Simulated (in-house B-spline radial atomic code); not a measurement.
**Cn¹⁷⁺: binding energies from hole states**

Wanted: ΔSCF binding energies of Cn¹⁷⁺.

The numbers are computed with in-house B-spline radial atomic code version 1 (Dirac-Hartree-Fock, average of configuration, Fermi nucleus, basis-set limit), except any that are marked as measured or tabulated.

**1. The system**

| Item | Value |
| --- | --- |
| element | copernicium (Z = 112) |
| charge | +17 |
| electrons | 95 |
| configuration | [Rn] 5f9 |
| Hamiltonian | Dirac-Coulomb |
| nucleus | Fermi, rms radius 6.072 fm |

Outer shells as boxes (Hund's rule):

[Rn] 5f9
```
[Rn] core
5f [↑↓][↑↓][↑ ][↑ ][↑ ][↑ ][↑ ]
```

The boxes draw the filling by Hund's rule, which heavy ions in jj coupling don't follow; these runs average over all states of the configuration.

The configuration is taken from the isoelectronic series, and need not be the lowest at this charge.

Settings, as recorded:

```ini
Z = 112
electrons = 95.0
configuration = [Rn] 5f9
hamiltonian = dirac
method = hf
spin_polarised = False
nucleus = fermi
rms_radius = 6.071585889341805
mass_number = 285
atomic_mass = 285.177227
speed_of_light = 137.035999084
```

This reference run was done before. Its total energy is -47230.769738 hartree, and its levels are (the highest eight at most):

```csv
orbital,occupation,energy (eV),<r> (bohr)
5p3/2,4,-839.86,0.5382
5d3/2,4,-667.68,0.5656
5d5/2,6,-634.89,0.5879
6s1/2,2,-473.28,0.8665
5f5/2,3.85714,-431.84,0.6469
5f7/2,5.14286,-424.43,0.6584
6p1/2,2,-423.52,0.8998
6p3/2,4,-358.75,1.039
```

**2. The 5f hole**

The settings differ from step 1 so:

```diff
@@ -1,4 +1,4 @@
 Z = 112
-electrons = 95.0
-configuration = [Rn] 5f9
+electrons = 94.0
+configuration = 1s2 2s2 2p6 3s2 3p6 3d10 4s2 4p6 4d10 4f14 5s2 5p6 5d10 5f8 6s2 6p6
 hamiltonian = dirac
```

Results of the run (chosen fields of its result record, rounded):

```text
{
  "status": "converged",
  "iterations": 9,
  "energy [hartree]": {"total": -47215.1470199, "kinetic": 67358.0043771, "nuclear": -129356.705696, "coulomb": 15439.6991285, "exact_exchange": -656.14482935},
  "breit [hartree]": {"gaunt": 88.72482, "retardation": -8.974791, "frequency_dependence": -2.556717},
  "qed [hartree]": {"uehling": -30.98755, "wichmann_kroll": 1.957994},
  "recoil [hartree]": 0.04389237,
  "orbitals [hartree, bohr; first row names the columns]": [
    ["name", "occ", "eps", "<r>"],
    ["1s1/2", 2.0, -7085.7232, 0.0098231],
    ["2s1/2", 2.0, -1459.9301, 0.040268],
    ["2p1/2", 2.0, -1420.7396, 0.031274],
    ["2p3/2", 4.0, -1022.1759, 0.044632],
    ["3s1/2", 2.0, -405.95232, 0.10673],
    ["3p1/2", 2.0, -387.11376, 0.098721],
    ["3p3/2", 4.0, -290.10757, 0.12242],
    ["3d3/2", 4.0, -260.9997, 0.10448],
    ["3d5/2", 6.0, -244.51487, 0.11093],
    ["4s1/2", 2.0, -128.37435, 0.22901],
    ["4p1/2", 2.0, -119.16325, 0.22458],
    ["4p3/2", 4.0, -91.228107, 0.26685],
    ["4d3/2", 4.0, -76.931529, 0.25836],
    ["4d5/2", 6.0, -72.390625, 0.26968],
    ["4f5/2", 6.0, -53.684253, 0.24919],
    ["4f7/2", 8.0, -52.363701, 0.25445],
    ["5s1/2", 2.0, -44.476632, 0.45229],
    ["5p1/2", 2.0, -40.24424, 0.45924],
    ["5p3/2", 4.0, -32.095882, 0.53647],
    ["5d3/2", 4.0, -25.734982, 0.56288],
    ["5d5/2", 6.0, -24.516916, 0.58474],
    ["5f5/2", 3.4286, -17.047909, 0.63982],
    ["5f7/2", 4.5714, -16.76948, 0.65094],
    ["6s1/2", 2.0, -18.423, 0.85797],
    ["6p1/2", 2.0, -16.56755, 0.88956],
    ["6p3/2", 4.0, -14.105457, 1.0242]
  ],
  "sum_r [bohr^k]": {"-1": 1155.861, "1": 32.97232, "2": 20.48422},
  "energy_minus_base [hartree]": 15.6227178
}
```

It took 1.1 s on 1 thread, shared host.

energy_minus_base is the energy less that of the reference run.

**3. The 6s hole**

The settings differ from step 2 so:

```diff
@@ -2,3 +2,3 @@
 electrons = 94.0
-configuration = 1s2 2s2 2p6 3s2 3p6 3d10 4s2 4p6 4d10 4f14 5s2 5p6 5d10 5f8 6s2 6p6
+configuration = 1s2 2s2 2p6 3s2 3p6 3d10 4s2 4p6 4d10 4f14 5s2 5p6 5d10 5f9 6s1 6p6
 hamiltonian = dirac
```

From the record:

```text
{
  "status": "converged",
  "iterations": 9,
  "energy [hartree]": {"total": -47213.4094427, "kinetic": 67344.2184383, "nuclear": -129361.033789, "coulomb": 15459.3310341, "exact_exchange": -655.925126369},
  "breit [hartree]": {"gaunt": 88.69203, "retardation": -8.970783, "frequency_dependence": -2.556894},
  "qed [hartree]": {"uehling": -30.97246, "wichmann_kroll": 1.957131},
  "recoil [hartree]": 0.04389248,
  "orbitals [hartree, bohr; first row names the columns]": [
    ["name", "occ", "eps", "<r>"],
    ["1s1/2", 2.0, -7085.5704, 0.009823],
    ["2s1/2", 2.0, -1459.7012, 0.040268],
    ["2p1/2", 2.0, -1420.5345, 0.031273],
    ["2p3/2", 4.0, -1021.9468, 0.04463],
    ["3s1/2", 2.0, -405.67132, 0.10673],
    ["3p1/2", 2.0, -386.84552, 0.09872],
    ["3p3/2", 4.0, -289.83598, 0.12243],
    ["3d3/2", 4.0, -260.73368, 0.10448],
    ["3d5/2", 6.0, -244.24682, 0.11093],
    ["4s1/2", 2.0, -128.10582, 0.22907],
    ["4p1/2", 2.0, -118.90634, 0.22461],
    ["4p3/2", 4.0, -90.978313, 0.26688],
    ["4d3/2", 4.0, -76.684763, 0.25842],
    ["4d5/2", 6.0, -72.145473, 0.26975],
    ["4f5/2", 6.0, -53.439148, 0.24926],
    ["4f7/2", 8.0, -52.119446, 0.25453],
    ["5s1/2", 2.0, -44.245999, 0.4534],
    ["5p1/2", 2.0, -40.043616, 0.45979],
    ["5p3/2", 4.0, -31.918664, 0.53692],
    ["5d3/2", 4.0, -25.590273, 0.56395],
    ["5d5/2", 6.0, -24.377195, 0.58589],
    ["5f5/2", 3.8571, -16.900253, 0.64264],
    ["5f7/2", 5.1429, -16.623968, 0.65392],
    ["6s1/2", 1.0, -18.367976, 0.85994],
    ["6p1/2", 2.0, -16.401642, 0.89364],
    ["6p3/2", 4.0, -13.984996, 1.0306]
  ],
  "sum_r [bohr^k]": {"-1": 1155.899, "1": 32.84072, "2": 20.28027},
  "energy_minus_base [hartree]": 17.360295
}
```

It took 1.1 s on 1 thread, shared host.

**4. The 6p1/2 hole**

In configurations, a minus sign after the shell means j = l − 1/2 and a plus sign j = l + 1/2; the count of electrons follows.

The settings differ from step 3 so:

```diff
@@ -2,3 +2,3 @@
 electrons = 94.0
-configuration = 1s2 2s2 2p6 3s2 3p6 3d10 4s2 4p6 4d10 4f14 5s2 5p6 5d10 5f9 6s1 6p6
+configuration = 1s2 2s2 2p6 3s2 3p6 3d10 4s2 4p6 4d10 4f14 5s2 5p6 5d10 5f9 6s2 6p-1 6p+4
 hamiltonian = dirac
```

From the record:

```text
{
  "status": "converged",
  "iterations": 9,
  "energy [hartree]": {"total": -47215.2375066, "kinetic": 67346.8996498, "nuclear": -129368.108787, "coulomb": 15462.2233302, "exact_exchange": -656.251699957},
  "breit [hartree]": {"gaunt": 88.67951, "retardation": -8.970612, "frequency_dependence": -2.558035},
  "qed [hartree]": {"uehling": -30.98245, "wichmann_kroll": 1.957616},
  "recoil [hartree]": 0.04391645,
  "orbitals [hartree, bohr; first row names the columns]": [
    ["name", "occ", "eps", "<r>"],
    ["1s1/2", 2.0, -7085.5661, 0.009823],
    ["2s1/2", 2.0, -1459.6828, 0.040267],
    ["2p1/2", 2.0, -1420.498, 0.031273],
    ["2p3/2", 4.0, -1021.9202, 0.04463],
    ["3s1/2", 2.0, -405.64797, 0.10672],
    ["3p1/2", 2.0, -386.8034, 0.098723],
    ["3p3/2", 4.0, -289.8048, 0.12242],
    ["3d3/2", 4.0, -260.69901, 0.10448],
    ["3d5/2", 6.0, -244.21423, 0.11093],
    ["4s1/2", 2.0, -128.08363, 0.22903],
    ["4p1/2", 2.0, -118.8599, 0.22464],
    ["4p3/2", 4.0, -90.94743, 0.26689],
    ["4d3/2", 4.0, -76.647134, 0.25841],
    ["4d5/2", 6.0, -72.112596, 0.26975],
    ["4f5/2", 6.0, -53.402961, 0.24926],
    ["4f7/2", 8.0, -52.085408, 0.25454],
    ["5s1/2", 2.0, -44.235946, 0.45282],
    ["5p1/2", 2.0, -39.988985, 0.46056],
    ["5p3/2", 4.0, -31.899347, 0.53735],
    ["5d3/2", 4.0, -25.550237, 0.56362],
    ["5d5/2", 6.0, -24.355984, 0.58633],
    ["5f5/2", 3.8571, -16.863801, 0.64255],
    ["5f7/2", 5.1429, -16.602938, 0.65454],
    ["6s1/2", 2.0, -18.230101, 0.86121],
    ["6p1/2", 1.0, -16.502562, 0.89219],
    ["6p3/2", 4.0, -14.016612, 1.029]
  ],
  "sum_r [bohr^k]": {"-1": 1155.963, "1": 32.80829, "2": 20.21185},
  "energy_minus_base [hartree]": 15.5322311
}
```

Wall time 1.1 s (1 thread, shared host).

**5. The 6p3/2 hole**

Settings, as recorded:

```ini
Z = 112
electrons = 94.0
configuration = 1s2 2s2 2p6 3s2 3p6 3d10 4s2 4p6 4d10 4f14 5s2 5p6 5d10 5f9 6s2 6p-2 6p+3
hamiltonian = dirac
method = hf
spin_polarised = False
nucleus = fermi
rms_radius = 6.071585889341805
mass_number = 285
atomic_mass = 285.177227
speed_of_light = 137.035999084
```

From the record:

```text
{
  "status": "converged",
  "iterations": 9,
  "energy [hartree]": {"total": -47217.6048546, "kinetic": 67357.9575668, "nuclear": -129390.958158, "coulomb": 15471.9733605, "exact_exchange": -656.577624025},
  "breit [hartree]": {"gaunt": 88.70148, "retardation": -8.970605, "frequency_dependence": -2.553033},
  "qed [hartree]": {"uehling": -30.98691, "wichmann_kroll": 1.957943},
  "recoil [hartree]": 0.04388081,
  "orbitals [hartree, bohr; first row names the columns]": [
    ["name", "occ", "eps", "<r>"],
    ["1s1/2", 2.0, -7085.4032, 0.0098231],
    ["2s1/2", 2.0, -1459.5598, 0.040268],
    ["2p1/2", 2.0, -1420.385, 0.031273],
    ["2p3/2", 4.0, -1021.7968, 0.044631],
    ["3s1/2", 2.0, -405.53412, 0.10673],
    ["3p1/2", 2.0, -386.702, 0.09872],
    ["3p3/2", 4.0, -289.68903, 0.12243],
    ["3d3/2", 4.0, -260.58941, 0.10448],
    ["3d5/2", 6.0, -244.10157, 0.11093],
    ["4s1/2", 2.0, -127.97275, 0.22905],
    ["4p1/2", 2.0, -118.76627, 0.22461],
    ["4p3/2", 4.0, -90.834555, 0.26693],
    ["4d3/2", 4.0, -76.544382, 0.25843],
    ["4d5/2", 6.0, -72.00371, 0.26977],
    ["4f5/2", 6.0, -53.297741, 0.24928],
    ["4f7/2", 8.0, -51.977312, 0.25455],
    ["5s1/2", 2.0, -44.130106, 0.45296],
    ["5p1/2", 2.0, -39.915472, 0.45997],
    ["5p3/2", 4.0, -31.791528, 0.53859],
    ["5d3/2", 4.0, -25.472692, 0.56474],
    ["5d5/2", 6.0, -24.259245, 0.58666],
    ["5f5/2", 3.8571, -16.790349, 0.64422],
    ["5f7/2", 5.1429, -16.511666, 0.65532],
    ["6s1/2", 2.0, -18.193707, 0.86081],
    ["6p1/2", 2.0, -16.395753, 0.89398],
    ["6p3/2", 3.0, -13.982296, 1.0296]
  ],
  "sum_r [bohr^k]": {"-1": 1156.167, "1": 32.6974, "2": 19.96603},
  "energy_minus_base [hartree]": 13.164883
}
```

Run time: 1.1 s. Hardware: 1 thread, shared host.

**6. Results**

| hole | ΔSCF (eV) | −ε of the parent (eV) | −ε less ΔSCF (eV) |
| --- | --- | --- | --- |
| 5f | 425.12 | - | - |
| 6s | 472.40 | 473.28 | 0.88 |
| 6p1/2 | 422.65 | 423.52 | 0.86 |
| 6p3/2 | 358.23 | 358.75 | 0.51 |

What this shows: Koopmans' values overshoot, as they freeze the orbitals; relaxation lowers the cost by 0.9 eV for 6s and 0.51 eV for 6p3/2. A dash stands where an open shell is averaged over j, so that no single parent level belongs to the hole. Values are for the free ion, measured from the vacuum level.
